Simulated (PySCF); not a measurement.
# B₂BrH₄NO: NMR shieldings, spin-spin couplings, relativistic core levels, part 2 of 2

PySCF 2.14.0. Atoms count from 0.

### Step 7. NMR shieldings: PBE0/pcJ-1 Br:dyall-v2z, non-relativistic

Job settings and geometry (Å):

```
{"job": {"kind": "hnmr", "xc": "PBE0", "basis": {"default": "pcJ-1", "Br": "dyall-v2z"}, "rel": "nr"}, "charge": 0, "multiplicity": 1}
B     -1.781016     0.600893     0.391404
O     -0.428750     0.618329     0.418410
B      0.525050    -0.229398    -0.087617
N      1.780866    -0.287474     0.505206
Br     0.161109    -1.329165    -1.644512
H     -2.374371    -0.339839    -0.085991
H     -2.352895     1.550459     0.875151
H      2.006339     0.275836     1.315258
H      2.522773    -0.883977     0.169487
```

Method: PBE0/pcJ-1 Br:dyall-v2z GIAO NMR shielding, non-relativistic, Gaussian nuclei, gas phase.

Log:

```text
non-relativistic SCF
coarse grid: 37880 points
cycle   1  E = -2755.8018364918  dE = -2.089e+01  |g| = 2.294e+00  |ddm| = 2.502e+00
cycle   2  E = -2755.6975771442  dE =  1.043e-01  |g| = 1.328e+00  |ddm| = 1.001e+00
cycle   3  E = -2755.8019482463  dE = -1.044e-01  |g| = 8.150e-01  |ddm| = 1.058e+00
cycle   4  E = -2755.9022424307  dE = -1.003e-01  |g| = 1.258e-01  |ddm| = 4.653e-01
cycle   5  E = -2755.9037814787  dE = -1.539e-03  |g| = 3.591e-02  |ddm| = 7.784e-02
cycle   6  E = -2755.9039894163  dE = -2.079e-04  |g| = 1.216e-02  |ddm| = 2.686e-02
cycle   7  E = -2755.9040186285  dE = -2.921e-05  |g| = 1.776e-03  |ddm| = 7.324e-03
cycle   8  E = -2755.9040191978  dE = -5.693e-07  |g| = 4.135e-04  |ddm| = 1.668e-03
final grid: 79184 points
cycle   9  E = -2755.9040250857  dE = -1.107e-08  |g| = 4.829e-04  |ddm| = 8.382e-04
cycle  10  E = -2755.9040250610  dE =  2.472e-08  |g| = 5.994e-04  |ddm| = 7.565e-04
cycle  11  E = -2755.9040251356  dE = -7.456e-08  |g| = 7.023e-05  |ddm| = 4.125e-04
cycle  12  E = -2755.9040251364  dE = -8.085e-10  |g| = 7.196e-06  |ddm| = 4.449e-05
converged SCF energy = -2755.9040251364
check of the scalar solution
cycle   1  E = -2755.9040251364  dE = -2.756e+03  |FDS-SDF| = 7.196e-06
cycle   2  E = -2755.9040251364  dE = -9.095e-12  |FDS-SDF| = 8.638e-06
converged, E = -2755.9040251364

Field gradients (au) and densities at the nuclei (bohr^-3)
atom        Vxx        Vyy        Vzz        centre      nuclear mean
  0 B     -0.1399    -0.3251     0.4650         70.695         70.694
  1 O     -0.0147    -0.8827     0.8973        308.113        308.100
  2 B     -0.0106    -0.2175     0.2281         70.573         70.572
  3 N      0.1975     0.5134    -0.7108        202.840        202.834
  4 Br    -1.7808    -2.8452     4.6259      29275.125      29251.298
  5 H     -0.0890    -0.1005     0.1895          0.458          0.458
  6 H     -0.0892    -0.1039     0.1931          0.459          0.459
  7 H     -0.1651    -0.2283     0.3934          0.465          0.465
  8 H     -0.1665    -0.2315     0.3980          0.467          0.467

Core orbital energies (eV)
atom   shell        mean    spread
  4 Br 1s       -13147.998   0.000
  4 Br 2s        -1703.512   0.000
  4 Br 3s         -238.340   0.000
  4 Br 4s          -21.533   0.000
  4 Br 2p        -1533.969   0.067
  4 Br 3p         -178.573   0.241
  4 Br 3d          -72.096   0.254

Shielding tensors (ppm)
atom      isotropic    diamagn.    paramagn.     s11        s22        s33       span
  0 B        48.99      193.26     -144.27      -5.22      49.18     103.02     108.25
  1 O        74.22      393.38     -319.16     -76.45     -30.58     329.68     406.13
  2 B        70.32      193.67     -123.35      44.86      78.25      87.84      42.98
  3 N       175.49      319.54     -144.05     102.77     191.62     232.09     129.32
  4 Br     2545.71     3125.47     -579.76    2234.25    2512.86    2890.02     655.77
  5 H        25.70       29.53       -3.83      23.32      24.32      29.46       6.14
  6 H        25.86       28.95       -3.09      24.97      25.68      26.92       1.95
  7 H        27.95       29.69       -1.74      22.27      23.98      37.60      15.33
  8 H        28.03       29.43       -1.39      21.76      27.13      35.20      13.44
```

Run time: 30 s. Hardware: 1 thread of Intel Xeon at 2.60GHz, shared host; peak memory 1.1 GiB.

### Step 8. Spin-spin couplings: PBE0/pcJ-1 Br:dyall-v2z, non-relativistic

Settings changed since step 7:

```diff
@@ -1,2 +1,2 @@
-{"job": {"kind": "hnmr", "xc": "PBE0", "basis": {"default": "pcJ-1", "Br": "dyall-v2z"}, "rel": "nr"}, "charge": 0, "multiplicity": 1}
+{"job": {"kind": "hj", "xc": "PBE0", "basis": {"default": "pcJ-1", "Br": "dyall-v2z"}, "rel": "nr", "atoms": [4]}, "charge": 0, "multiplicity": 1}
 B     -1.781016     0.600893     0.391404
```

Method: PBE0/pcJ-1 Br:dyall-v2z indirect spin-spin coupling, non-relativistic, Gaussian nuclei, gas phase.

Log:

```text
non-relativistic SCF
coarse grid: 37880 points
cycle   1  E = -2755.8018364918  dE = -2.089e+01  |g| = 2.294e+00  |ddm| = 2.502e+00
cycle   2  E = -2755.6975771442  dE =  1.043e-01  |g| = 1.328e+00  |ddm| = 1.001e+00
cycle   3  E = -2755.8019482463  dE = -1.044e-01  |g| = 8.150e-01  |ddm| = 1.058e+00
cycle   4  E = -2755.9022424307  dE = -1.003e-01  |g| = 1.258e-01  |ddm| = 4.653e-01
cycle   5  E = -2755.9037814787  dE = -1.539e-03  |g| = 3.591e-02  |ddm| = 7.784e-02
cycle   6  E = -2755.9039894163  dE = -2.079e-04  |g| = 1.216e-02  |ddm| = 2.686e-02
cycle   7  E = -2755.9040186285  dE = -2.921e-05  |g| = 1.776e-03  |ddm| = 7.324e-03
cycle   8  E = -2755.9040191978  dE = -5.693e-07  |g| = 4.135e-04  |ddm| = 1.668e-03
final grid: 79184 points
cycle   9  E = -2755.9040250857  dE = -1.107e-08  |g| = 4.829e-04  |ddm| = 8.382e-04
cycle  10  E = -2755.9040250610  dE =  2.472e-08  |g| = 5.994e-04  |ddm| = 7.565e-04
cycle  11  E = -2755.9040251356  dE = -7.456e-08  |g| = 7.023e-05  |ddm| = 4.125e-04
cycle  12  E = -2755.9040251364  dE = -8.085e-10  |g| = 7.196e-06  |ddm| = 4.449e-05
converged SCF energy = -2755.9040251364
two-component SCF
cycle   1  E = -2755.9040251364  dE = -2.756e+03  |FDS-SDF| = 7.196e-06
cycle   2  E = -2755.9040251364  dE =  2.728e-12  |FDS-SDF| = 8.638e-06
converged, E = -2755.9040251364

Indirect spin-spin couplings
  i        j     bonds      J/Hz   K/1e19 T2/J   anisotropy/Hz
  4  79Br   0  11B    3        5.02        5.18        10.2
  4  79Br   1  17O    2       13.05      -31.86        40.5
  4  79Br   2  11B    1     -107.94     -111.39       241.2
  4  79Br   3  15N    2       -4.22       13.78       -35.3
  4  79Br   5   1H    4        0.94        0.31         4.4
  4  79Br   6   1H    4       -0.33       -0.11         1.9
  4  79Br   7   1H    3        9.11        3.02        31.7
  4  79Br   8   1H    3       -2.69       -0.89         9.3
```

It took 47 s on 1 thread of Intel Xeon at 2.60GHz, shared host; peak memory 0.97 GiB.

### Step 9. Shieldings side by side

| run | Br4 | B2 | O1 | N3 | B0 | H7 | H5 | time |
| --- | --- | --- | --- | --- | --- | --- | --- | --- |
| step 3, PBE0/pcJ-1 Br:dyall-v2z, spin–orbit | 2848.6 | 76.7 | 77.2 | 175.8 | 49.5 | 27.8 | 25.7 | 1.8 min |
| step 6, PBE0/pcJ-1 Br:dyall-v2z, spin-free | 2558.8 | 70.0 | 73.8 | 176.1 | 49.0 | 28.0 | 25.7 | 32 s |
| step 7, PBE0/pcJ-1 Br:dyall-v2z, non-relativistic | 2545.7 | 70.3 | 74.2 | 175.5 | 49.0 | 27.9 | 25.7 | 30 s |

### Step 10. Results

What follows sums up all 2 parts.

| quantity | value |
| --- | --- |
| point group | C1 |
| rotational constants (main isotopes) | 4.66, 2.27, 1.54 GHz |
| energy from spin-orbit coupling (step 3, PBE0/pcJ-1 Br:dyall-v2z, spin–orbit) | -0.0780 Eh |
| shieldings (step 3, PBE0/pcJ-1 Br:dyall-v2z, spin–orbit) | B0 49.5, O1 77.2, B2 76.7, N3 175.8, Br4 2848.6 ppm |
| energy from spin-orbit coupling (step 4, PBE0/pcJ-1 Br:dyall-v2z, spin–orbit) | -0.0780 Eh |
| largest reduced coupling (step 4, PBE0/pcJ-1 Br:dyall-v2z, spin–orbit) | Br4–B2: J = -128.3 Hz, K = -132·10¹⁹ T²/J |
| Br4 3d5/2 binding energy (step 5, PBE0/pcJ-1 Br:dyall-v2z, spin–orbit) | 75.8 eV, 3d3/2 76.9 eV |
| energy from spin-orbit coupling (step 5, PBE0/pcJ-1 Br:dyall-v2z, spin–orbit) | -0.0780 Eh |
| shieldings (step 6, PBE0/pcJ-1 Br:dyall-v2z, spin-free) | B0 49.0, O1 73.8, B2 70.0, N3 176.1, Br4 2558.8 ppm |
| shieldings (step 7, PBE0/pcJ-1 Br:dyall-v2z, non-relativistic) | B0 49.0, O1 74.2, B2 70.3, N3 175.5, Br4 2545.7 ppm |
| largest reduced coupling (step 8, PBE0/pcJ-1 Br:dyall-v2z, non-relativistic) | Br4–B2: J = -107.9 Hz, K = -111·10¹⁹ T²/J |

In words: The optimisation took 27 steps and gained 0.365 eV; among the close pairs (by a distance rule), B0–O1 changed most, from 1.279 to 1.353 Å. In step 3, Br4 has the widest tensor, 629 ppm. Br4 moves most between the runs, by 303 ppm; the labels say what changes from run to run.
